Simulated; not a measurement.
A first try at a ladder of basis sets of BBrH₂O, SMILES OBBr, using the DFT code, driven from Python.

Notebook, run cell by cell (the value of a cell's last expression is shown):

```python
import dft as az
from ase import Atoms
```

```python
params = {
    "xc": "b3lyp",
}
```

```python
atoms = Atoms(["O", "B", "Br", "H", "H"], positions=[
    (-0.8593, -0.7915, 0.0907),
    (0.3111, 0.036, 0.2176),
    (0.1874, 2.0371, 0.2611),
    (-0.9509, -0.8431, -0.9023),
    (1.3616, -0.5121, 0.2914),
])
system = az.Crystal.molecule_from_ase(atoms)
```

```python
calculation = system.calculation().functional(params["xc"])
```

```python
energies = {}
for basis in ["def2-SVP", "def2-SVPD", "def2-TZVP", "def2-TZVPP"]:
    rep = calculation.basis(gaussian=basis).run(threads=1, backend="cpu").report
    size = rep["n_frozen"] + rep["n_occupied"][0] + rep["n_virtual"][0]
    energies[basis] = (rep["reference_energy_ev"] / 27.211386246, rep["energy_ev"] / 27.211386246)
    print(f"{basis:14s} {size:4d} orbitals  reference {energies[basis][0]:14.6f} Ha  total {energies[basis][1]:14.6f} Ha")
```

    Traceback (most recent call last):
      File "<cell 5>", line 5, in <module>
        energies[basis] = (rep["reference_energy_ev"] / 27.211386246, rep["energy_ev"] / 27.211386246)
                                                                      ~~~^^^^^^^^^^^^^
    KeyError: 'energy_ev'

What is wrong, and how is it mended?

The fault: the report has no such key (the free energy stands under free_energy_ev). The correction:

```diff
--- before
+++ after
@@
     size = rep["n_frozen"] + rep["n_occupied"][0] + rep["n_virtual"][0]
-    energies[basis] = (rep["reference_energy_ev"] / 27.211386246, rep["energy_ev"] / 27.211386246)
+    energies[basis] = (rep["reference_energy_ev"] / 27.211386246, rep["free_energy_ev"] / 27.211386246)
     print(f"{basis:14s} {size:4d} orbitals  reference {energies[basis][0]:14.6f} Ha  total {energies[basis][1]:14.6f} Ha")
```

Run as a notebook:

(earlier cells as before)

```python
energies = {}
for basis in ["def2-SVP", "def2-SVPD", "def2-TZVP", "def2-TZVPP"]:
    rep = calculation.basis(gaussian=basis).run(threads=1, backend="cpu").report
    size = rep["n_frozen"] + rep["n_occupied"][0] + rep["n_virtual"][0]
    energies[basis] = (rep["reference_energy_ev"] / 27.211386246, rep["free_energy_ev"] / 27.211386246)
    print(f"{basis:14s} {size:4d} orbitals  reference {energies[basis][0]:14.6f} Ha  total {energies[basis][1]:14.6f} Ha")
```

    def2-SVP         70 orbitals  reference   -2675.128235 Ha  total   -2675.128235 Ha
    def2-SVPD       100 orbitals  reference   -2675.141795 Ha  total   -2675.141795 Ha
    def2-TZVP       122 orbitals  reference   -2675.561889 Ha  total   -2675.561889 Ha
    def2-TZVPP      138 orbitals  reference   -2675.563717 Ha  total   -2675.563717 Ha

```python
last = energies["def2-TZVPP"][1]
for basis, (_, total) in energies.items():
    print(f"{basis:14s} lies {27.211386 * (total - last):9.4f} eV above def2-TZVPP")
```

    def2-SVP       lies   11.8501 eV above def2-TZVPP
    def2-SVPD      lies   11.4811 eV above def2-TZVPP
    def2-TZVP      lies    0.0497 eV above def2-TZVPP
    def2-TZVPP     lies    0.0000 eV above def2-TZVPP

Notes:
- The drop along the ladder measures the basis error, and is no property of the molecule.
- The geometry is a force-field or estimated start, not a minimum of this method, and the last set is no limit. Much of the fall in a total is atomic energy, which cancels in bond and reaction energies.
- b3lyp holds the VWN-RPA fit, as in Gaussian; the form of ORCA and Turbomole is b3lyp5.
- It ran for 11 s on 1 thread of Arm Neoverse V1, on a shared host, peak memory 0.31 GiB.
